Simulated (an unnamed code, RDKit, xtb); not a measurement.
# C4H14Si2: which of the isomers drawn lies lowest?, part 2 of 2

Which of a sample of isomers of C4H14Si2 is the most stable in the gas at 298.15 K, and what are its properties? The sample is small against all isomers, and the most stable one of this formula need not be in it.

xtb, the unnamed code and PySCF; isolated molecules. The steps go on from the part before.

### 9 Last filter: a higher level

Each finalist gets a single point at CCSD(T)/def2-SVP + MP2/def2-TZVPP - MP2/def2-SVP.

c954c, CCSD(T)/def2-SVP:

File input.yaml:

```yaml
crystal:
  periodic: [false, false, false]
  atoms:
    - {symbol: C, position_ang: [0.691210, 0.595370, -1.660766]}
    - {symbol: C, position_ang: [0.682442, -0.417955, -0.512700]}
    - {symbol: C, position_ang: [0.047533, -1.084386, 2.443709]}
    - {symbol: C, position_ang: [-1.636767, 1.044180, 0.946424]}
    - {symbol: Si, position_ang: [0.079454, 0.271335, 1.140176]}
    - {symbol: Si, position_ang: [-2.982553, -0.067052, 0.246919]}
    - {symbol: H, position_ang: [1.081876, 0.157658, -2.593965]}
    - {symbol: H, position_ang: [-0.323177, 0.968493, -1.879169]}
    - {symbol: H, position_ang: [1.317134, 1.471519, -1.422512]}
    - {symbol: H, position_ang: [1.698095, -0.826221, -0.354194]}
    - {symbol: H, position_ang: [0.054258, -1.289893, -0.776609]}
    - {symbol: H, position_ang: [1.026936, 1.350693, 1.579576]}
    - {symbol: H, position_ang: [-0.309467, -0.701781, 3.413805]}
    - {symbol: H, position_ang: [1.055601, -1.501563, 2.600872]}
    - {symbol: H, position_ang: [-0.615450, -1.912958, 2.145550]}
    - {symbol: H, position_ang: [-1.967663, 1.413981, 1.934653]}
    - {symbol: H, position_ang: [-1.555869, 1.936684, 0.298839]}
    - {symbol: H, position_ang: [-4.303597, 0.634191, 0.208347]}
    - {symbol: H, position_ang: [-3.142076, -1.302476, 1.076267]}
    - {symbol: H, position_ang: [-2.647536, -0.493376, -1.147685]}
basis:
  gaussian:
    orbitals: def2-SVP
correlation:
  method: ccsd_t
  frozen_orbitals: {Si: 5, C: 1, H: 0}
```

Run with:

```sh
dft run input.yaml --threads 4 --pin off --max-ram 7830MiB --events-out events.jsonl --progress --plain --runs-dir runs
```

The log of the run, cut to the lines that bear on the results:

```text
Warning: RAYON_NUM_THREADS=4 ignored (pool sized by the plan → 4); use --threads N
Functional definition: HF
  name "HF"
[...]
1646 factors; integrals over basis functions are off by at most 1.2e-3 eV
[...]
mean field -20060.74120241 eV, -737.2186415298 hartree, gradient 1.9e-6 eV, S^2 0.000000; 0 other end points of the search recorded, 0 dependent functions left out
14 core orbitals not correlated: weight in the atoms' cores, before any rotation towards them, 1.000 or more for the frozen orbitals, at most 0.000 for the correlated occupied ones
reference -20060.74120241 eV, -737.2186415298 hartree; 19, 19 occupied and 129, 129 virtual orbitals, 1646 factors
second order -21.44592552 eV of doubles, -0.00000000 eV of singles
cycle   1  -23.27111833 eV  change    -1.8e0 eV  update   1.0e-1
[...]
cycle   8  -24.04533010 eV  change   -2.6e-6 eV  update   1.9e-5
perturbative correction -0.69891826 eV, -0.0256847724 hartree
Total energy: -20085.48545077 eV, -738.1279758847 hartree
```

Run time: 42 s. Hardware: 4 threads of Arm Neoverse V1, shared host; peak memory 1.6 GiB.

### 10 c954c at MP2/def2-TZVPP

input.yaml, as its differences from that of step 9:

```diff
@@ -24,6 +24,3 @@
 basis:
-  gaussian:
-    orbitals: def2-SVP
-correlation:
-  method: ccsd_t
-  frozen_orbitals: {Si: 5, C: 1, H: 0}
+  gaussian: {orbitals: def2-TZVPP}
+correlation: {method: mp2, frozen_orbitals: {Si: 5, C: 1, H: 0}}
```

Run with:

```sh
dft run input.yaml --threads 4 --pin off --max-ram 7830MiB --events-out events.jsonl --progress --plain --runs-dir runs
```

The log of the run:

```text
Warning: RAYON_NUM_THREADS=4 ignored (pool sized by the plan → 4); use --threads N
Functional definition: HF
  name "HF"
  exchange = exact_x
  correlation = 0
2283 factors; integrals over basis functions are off by at most 1.1e-3 eV
mean field evaluation 1: about -20065.3201 eV, gradient 4.3e1 eV
mean field evaluation 2: about -20065.6024 eV, gradient 4.3e1 eV
mean field evaluation 4: about -20070.9505 eV, gradient 4.4e0 eV
mean field evaluation 8: about -20071.0309 eV, gradient 2.3e-1 eV
mean field -20071.03113609 eV, -737.5967896177 hartree, gradient 4.5e-6 eV, S^2 0.000000; 0 other end points of the search recorded, 0 dependent functions left out
14 core orbitals not correlated: weight in the atoms' cores, before any rotation towards them, 1.000 or more for the frozen orbitals, at most 0.000 for the correlated occupied ones
reference -20071.03113609 eV, -737.5967896177 hartree; 19, 19 occupied and 371, 371 virtual orbitals, 2283 factors
second order -26.41867544 eV of doubles, -0.00000000 eV of singles
Total energy: -20097.44981153 eV, -738.5676580328 hartree
```

Wall time 13 s (4 threads of Arm Neoverse V1, shared host); peak memory 1.7 GiB.

### 11 c771a at CCSD(T)/def2-SVP

File input.yaml:

```yaml
crystal:
  periodic: [false, false, false]
  atoms:
    - {symbol: C, position_ang: [1.884630, 2.000804, 0.207370]}
    - {symbol: C, position_ang: [0.582726, 1.477759, -0.391531]}
    - {symbol: C, position_ang: [0.802300, 0.540872, -1.585826]}
    - {symbol: C, position_ang: [-1.860947, -1.007191, -1.098903]}
    - {symbol: Si, position_ang: [-0.784558, -0.115781, -2.369299]}
    - {symbol: Si, position_ang: [-1.010956, -2.387851, -0.143736]}
    - {symbol: H, position_ang: [2.518400, 1.170329, 0.560090]}
    - {symbol: H, position_ang: [1.699758, 2.668938, 1.063608]}
    - {symbol: H, position_ang: [2.466284, 2.565366, -0.540102]}
    - {symbol: H, position_ang: [-0.049977, 2.330351, -0.701461]}
    - {symbol: H, position_ang: [0.009013, 0.949731, 0.392646]}
    - {symbol: H, position_ang: [1.383391, 1.059459, -2.371776]}
    - {symbol: H, position_ang: [1.426992, -0.320098, -1.278989]}
    - {symbol: H, position_ang: [-1.558487, 1.023457, -2.961500]}
    - {symbol: H, position_ang: [-0.444727, -1.066910, -3.474924]}
    - {symbol: H, position_ang: [-2.739544, -1.429139, -1.619906]}
    - {symbol: H, position_ang: [-2.254908, -0.269298, -0.376407]}
    - {symbol: H, position_ang: [0.080366, -1.836061, 0.717802]}
    - {symbol: H, position_ang: [-0.400925, -3.378422, -1.083574]}
    - {symbol: H, position_ang: [-1.976594, -3.111319, 0.739783]}
basis:
  gaussian:
    orbitals: def2-SVP
correlation:
  method: ccsd_t
  frozen_orbitals: {Si: 5, C: 1, H: 0}
```

Run with:

```sh
dft run input.yaml --threads 4 --pin off --max-ram 7830MiB --events-out events.jsonl --progress --plain --runs-dir runs
```

The log of the run, cut to the lines that bear on the results:

```text
Warning: RAYON_NUM_THREADS=4 ignored (pool sized by the plan → 4); use --threads N
Functional definition: HF
  name "HF"
[...]
1645 factors; integrals over basis functions are off by at most 1.2e-3 eV
[...]
mean field -20060.43238583 eV, -737.2072927298 hartree, gradient 1.9e-6 eV, S^2 0.000000; 0 other end points of the search recorded, 0 dependent functions left out
14 core orbitals not correlated: weight in the atoms' cores, before any rotation towards them, 1.000 or more for the frozen orbitals, at most 0.000 for the correlated occupied ones
reference -20060.43238583 eV, -737.2072927298 hartree; 19, 19 occupied and 129, 129 virtual orbitals, 1645 factors
second order -21.42755358 eV of doubles, -0.00000000 eV of singles
cycle   1  -23.26225532 eV  change    -1.8e0 eV  update   1.0e-1
[...]
cycle   8  -24.05660511 eV  change   -1.6e-6 eV  update   2.0e-5
perturbative correction -0.70055261 eV, -0.0257448335 hartree
Total energy: -20085.18954355 eV, -738.1171014949 hartree
```

Run time: 42 s. Hardware: 4 threads of Arm Neoverse V1, shared host; peak memory 1.6 GiB.

### 12 Putting it together

Energies in kcal/mol from c954c; G adds the thermal terms to the CCSD(T)/def2-SVP + MP2/def2-TZVPP - MP2/def2-SVP energy. The columns left of the relaxed level are at the tight-binding geometries.

```csv
label,SMILES,spin,GFN2-xTB,HF/STO-3G,r2SCAN-D4/def2-SVP,"r2SCAN-D4/def2-SVP, relaxed",HF/def2-SVP,MP2/def2-SVP,CCSD(T)/def2-SVP + MP2/def2-TZVPP - MP2/def2-SVP,G,share at equilibrium,T1
c954c,CC[Si@H](C)C[SiH3],singlet,0.0,0.0,0.0,0.0,0.0,0.0,0.0,0.0,100.0 %,0.009
c771a,CCC[SiH2]C[SiH3],singlet,-5.3,9.4,8.8,9.0,7.1,7.5,9.5,9.3,< 0.1 %,0.009
c341c,CC(C)[SiH2]C[SiH3],singlet,-5.1,11.3,9.9,10.0,9.3,8.2,10.3,10.2,< 0.1 %,0.009
```

Lowest found: c954c, `CC[Si@H](C)C[SiH3]`, a singlet. Some bond lengths: C1–C2 1.531 Å, C2–Si5 1.890 Å, C3–Si5 1.881 Å, C4–Si5 1.892 Å, C4–Si6 1.880 Å, C1–H7 1.102 Å, C1–H8 1.103 Å, C1–H9 1.103 Å, C2–H10 1.106 Å, C2–H11 1.107 Å, Si5–H12 1.502 Å, C3–H13 1.102 Å, C3–H14 1.102 Å, C3–H15 1.102 Å, C4–H16 1.106 Å, C4–H17 1.106 Å. Some angles: C1–C2–Si5 114.6°, C2–Si5–C3 110.4°, C2–Si5–C4 110.4°, C3–Si5–C4 110.5°, Si5–C4–Si6 116.5°, C1–C2–H10 110.3°, C1–C2–H11 110.2°, Si5–C2–H10 107.6°, Si5–C2–H11 108.4°, C2–C1–H7 112.0°.

```xyz
20

C     0.6912    0.5954   -1.6608
C     0.6824   -0.4180   -0.5127
C     0.0475   -1.0844    2.4437
C    -1.6368    1.0442    0.9464
Si    0.0795    0.2713    1.1402
Si   -2.9826   -0.0671    0.2469
H     1.0819    0.1577   -2.5940
H    -0.3232    0.9685   -1.8792
H     1.3171    1.4715   -1.4225
H     1.6981   -0.8262   -0.3542
H     0.0543   -1.2899   -0.7766
H     1.0269    1.3507    1.5796
H    -0.3095   -0.7018    3.4138
H     1.0556   -1.5016    2.6009
H    -0.6155   -1.9130    2.1456
H    -1.9677    1.4140    1.9347
H    -1.5559    1.9367    0.2988
H    -4.3036    0.6342    0.2083
H    -3.1421   -1.3025    1.0763
H    -2.6475   -0.4934   -1.1477
```

### 13 What came out

This closing draws on all 2 parts.

| quantity | value |
| --- | --- |
| lowest structure found | CC[Si@H](C)C[SiH3], singlet |
| next finalist | CCC[SiH2]C[SiH3], singlet, 9.3 kcal/mol higher in G |
| share at equilibrium, among the finalists | 100.0 % |
| funnel | 38 starts, 38 minima at GFN2-xTB, 18 screening runs, 6 relaxed, 3 ranked |

In words: The search ends on `CC[Si@H](C)C[SiH3]`. Among the finalists first place is clear (9.3 kcal/mol); structures outside the list aren't covered. HF/STO-3G, r2SCAN-D4/def2-SVP, r2SCAN-D4/def2-SVP, relaxed, HF/def2-SVP and MP2/def2-SVP already put its bonding pattern lowest among the structures in one piece; GFN2-xTB favours the singlet CCCC([SiH3])[SiH3] (c390c, not a finalist). 22 minima inside the window were never screened. Lowest found is not proven lowest: the search is finite, and each finalist counts with one conformer. Only 11 drawn patterns were tried, so whole families of isomers are missing, and the result ranks this sample alone. The lowest isomer need not be the one that is made and kept in a bottle, which depends on barriers.
